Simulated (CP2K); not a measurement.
**C2H2FSi (SMILES C#C[SiH]F): AM1**

Aim: the vertical doublet–quartet gap of C2H2FSi at AM1, from 2 runs. 

Program for the calculation: CP2K 2026.2.

4 further runs of the same task are left out: 1 that didn't finish, 3 set aside as unsound or not needed. Runs told in other sessions of the task aren't counted.

### Step 1. Starting point

C2H2FSi has 6 atoms, charge 0, and is taken as a doublet. As SMILES, `C#C[SiH]F`. Geometry: relaxed at PBE0-D4/def2-TZVP.

Bond lengths: C1–C2 1.209 Å, C2–Si3 1.806 Å, Si3–F4 1.599 Å, C1–H5 1.066 Å, Si3–H6 1.485 Å. Angles: C1–C2–Si3 173.2°, C2–Si3–F4 109.8°, C2–C1–H5 179.1°, C2–Si3–H6 111.2°, F4–Si3–H6 108.3°.

### Step 2. The energy at AM1

Input file molecule.xyz:

```xyz
6

C      0.118100    -0.680000    -1.605700
C      0.120400    -0.213700    -0.490100
Si     0.338300     0.466700     1.168800
F     -0.478000    -0.412300     2.226800
H      0.100300    -1.089200    -2.590300
H     -0.157100     1.864400     1.244300
```

Input file calc.inp:

```
&GLOBAL
  PROJECT_NAME calc
  RUN_TYPE ENERGY
  PRINT_LEVEL MEDIUM
&END GLOBAL

&FORCE_EVAL
  METHOD Quickstep
  &DFT
    MULTIPLICITY 2
    LSD T
    &QS
      METHOD AM1
      EPS_DEFAULT 1.0E-10
      &SE
        &COULOMB
          CUTOFF [angstrom] 50
          RC_RANGE [angstrom] 0
        &END COULOMB
        &EXCHANGE
          CUTOFF [angstrom] 50
          RC_RANGE [angstrom] 0
        &END EXCHANGE
      &END SE
    &END QS
    &POISSON
      PERIODIC NONE
      POISSON_SOLVER ANALYTIC
    &END POISSON
    # SCF settings
    &SCF
      SCF_GUESS ATOMIC
      EPS_SCF 1.0E-06
      MAX_SCF 150
      &DIAGONALIZATION
        ALGORITHM STANDARD
      &END DIAGONALIZATION
      &MIXING
        METHOD DIRECT_P_MIXING
        ALPHA 0.4
      &END MIXING
    &END SCF
    # extra output
    &PRINT
      &MOMENTS
        PERIODIC F
        REFERENCE COM
        MAX_MOMENT 1
      &END MOMENTS
      &MO ON
        ENERGIES T
        OCCUPATION_NUMBERS T
        NDIGITS 6
        &EACH
          QS_SCF 0
        &END EACH
        ADD_LAST NUMERIC
      &END MO
      &HIRSHFELD OFF
      &END HIRSHFELD
    &END PRINT
  &END DFT
  # structure
  &SUBSYS
    # vacuum box
    &CELL
      ABC 10.8 13 14.8
      PERIODIC NONE
    &END CELL
    &TOPOLOGY
      COORD_FILE_NAME molecule.xyz
      COORD_FILE_FORMAT XYZ
      &CENTER_COORDINATES
      &END CENTER_COORDINATES
    &END TOPOLOGY
  &END SUBSYS
&END FORCE_EVAL
```

Run with:

```console
$ OMP_NUM_THREADS=1 cp2k.psmp -i calc.inp -o calc.out
```

Output:

```text
CP2K| version string:                                       CP2K version 2026.2
[...]
 GLOBAL| Method name                                                        CP2K
[...]
 GLOBAL| Run type                                                         ENERGY
[...]
                             - Atoms:                                          6
[...]
                             - Spherical basis functions:                     18
[...]
 Number of electrons:                                                         11
[...]
     1 P_Mix/Diag. 0.40E+00    0.0     0.46597775       -26.8328943426 -2.68E+01
[...]
    30 DIIS/Diag.  0.16E-06    0.0     0.00000072       -31.3150686041  8.24E-13
  *** SCF run converged in    30 steps ***
  Core-core repulsion energy [eV]:                            974.12867457385744
  Core Hamiltonian energy [eV]:                             -1396.01505100445684
  Two-electron integral energy [eV]:                         -860.47995169871990
  Electronic energy [eV]:                                   -1826.25502685381662
  Total energy [eV]:                                         -852.12635227995929
  Atomic reference energy [eV]:                               850.57584488311181
  Heat of formation [kcal/mol]:                               -35.75555282162279
[...]
 SE_DIPOLE| Moment [Debye]         -1.35273138      -0.38456936       1.08581165
 SE_DIPOLE| Derivative [a.u.]       0.00000000       0.00000000       0.00000000
 ENERGY| Total FORCE_EVAL ( QS ) energy [hartree]            -31.315068604077940
[...]
```

Run time: 0.3 s. Hardware: 1 thread of Arm Neoverse V1, shared host.

### Step 3. The quartet, same level

molecule.xyz is that of step 2.

Input file gas.inp:

```
&FORCE_EVAL
 METHOD QUICKSTEP
 &DFT
  MULTIPLICITY 4
  UKS T
  &QS
   METHOD AM1
   EPS_DEFAULT 1.0E-10
   &SE
    &COULOMB
     CUTOFF [angstrom] 50
     RC_RANGE [angstrom] 0
    &END COULOMB
    &EXCHANGE
     CUTOFF [angstrom] 50
     RC_RANGE [angstrom] 0
    &END EXCHANGE
   &END SE
  &END QS
  &POISSON
   PERIODIC NONE
   POISSON_SOLVER ANALYTIC
  &END POISSON
  &SCF
   SCF_GUESS ATOMIC
   EPS_SCF 1.0E-06
   MAX_SCF 150
   &DIAGONALIZATION
    ALGORITHM STANDARD
   &END DIAGONALIZATION
   &MIXING
    METHOD DIRECT_P_MIXING
    ALPHA 0.4
   &END MIXING
  &END SCF
  &PRINT
   &MOMENTS
    PERIODIC F
    REFERENCE COM
    MAX_MOMENT 1
   &END MOMENTS
   &MO ON
    ENERGIES T
    OCCUPATION_NUMBERS T
    NDIGITS 6
    &EACH
     QS_SCF 0
    &END EACH
    ADD_LAST NUMERIC
   &END MO
   &HIRSHFELD OFF
   &END HIRSHFELD
  &END PRINT
 &END DFT
 &SUBSYS
  &CELL
   ABC 10.8 13 14.8
   PERIODIC NONE
  &END CELL
  &TOPOLOGY
   COORD_FILE_NAME molecule.xyz
   COORD_FILE_FORMAT XYZ
   &CENTER_COORDINATES
   &END CENTER_COORDINATES
  &END TOPOLOGY
 &END SUBSYS
&END FORCE_EVAL

&GLOBAL
 PROJECT_NAME gas
 RUN_TYPE ENERGY
 PRINT_LEVEL MEDIUM
&END GLOBAL
```

Run with:

```console
$ OMP_NUM_THREADS=1 cp2k.psmp gas.inp > gas.out
```

Output:

```text
CP2K| version string:                                       CP2K version 2026.2
[...]
 GLOBAL| Method name                                                        CP2K
[...]
 GLOBAL| Run type                                                         ENERGY
[...]
                             - Atoms:                                          6
[...]
                             - Spherical basis functions:                     18
[...]
 Number of electrons:                                                         12
[...]
     1 P_Mix/Diag. 0.40E+00    0.0     0.45920477       -26.8328943426 -2.68E+01
[...]
    50 DIIS/Diag.  0.37E-06    0.0     0.00000059       -31.1741807292  4.94E-12
  *** SCF run converged in    50 steps ***
  Core-core repulsion energy [eV]:                            974.12867457385744
  Core Hamiltonian energy [eV]:                             -1391.35340030302427
  Two-electron integral energy [eV]:                         -862.13574501425001
  Electronic energy [eV]:                                   -1822.42127281014928
  Total energy [eV]:                                         -848.29259823629184
  Atomic reference energy [eV]:                               850.57584488311181
  Heat of formation [kcal/mol]:                                52.65292268269376
[...]
 SE_DIPOLE| Moment [Debye]         -1.31044763      -0.46483019       0.91906750
 SE_DIPOLE| Derivative [a.u.]       0.00000000       0.00000000       0.00000000
 ENERGY| Total FORCE_EVAL ( QS ) energy [hartree]            -31.174180729213621
[...]
```

Run time: 0.34 s. Hardware: 1 thread of Arm Neoverse V1, shared host.

### Step 4. What came out

Level: AM1.

| quantity | value |
| --- | --- |
| doublet: total energy | -31.31507 Eh |
| doublet: dipole moment | 1.78 D |
| doublet: HOMO energy (highest over α and β) | -8.76 eV |
| doublet: heat of formation | -35.8 kcal/mol |
| quartet: total energy | -31.17418 Eh |
| quartet: dipole moment | 1.67 D |
| quartet: HOMO energy (highest over α and β) | -7.67 eV |
| quartet: heat of formation | 52.7 kcal/mol |
| vertical energy of the quartet above the doublet | 3.834 eV |

In words: At this shape the quartet lies 3.83 eV (370 kJ/mol) above the doublet.
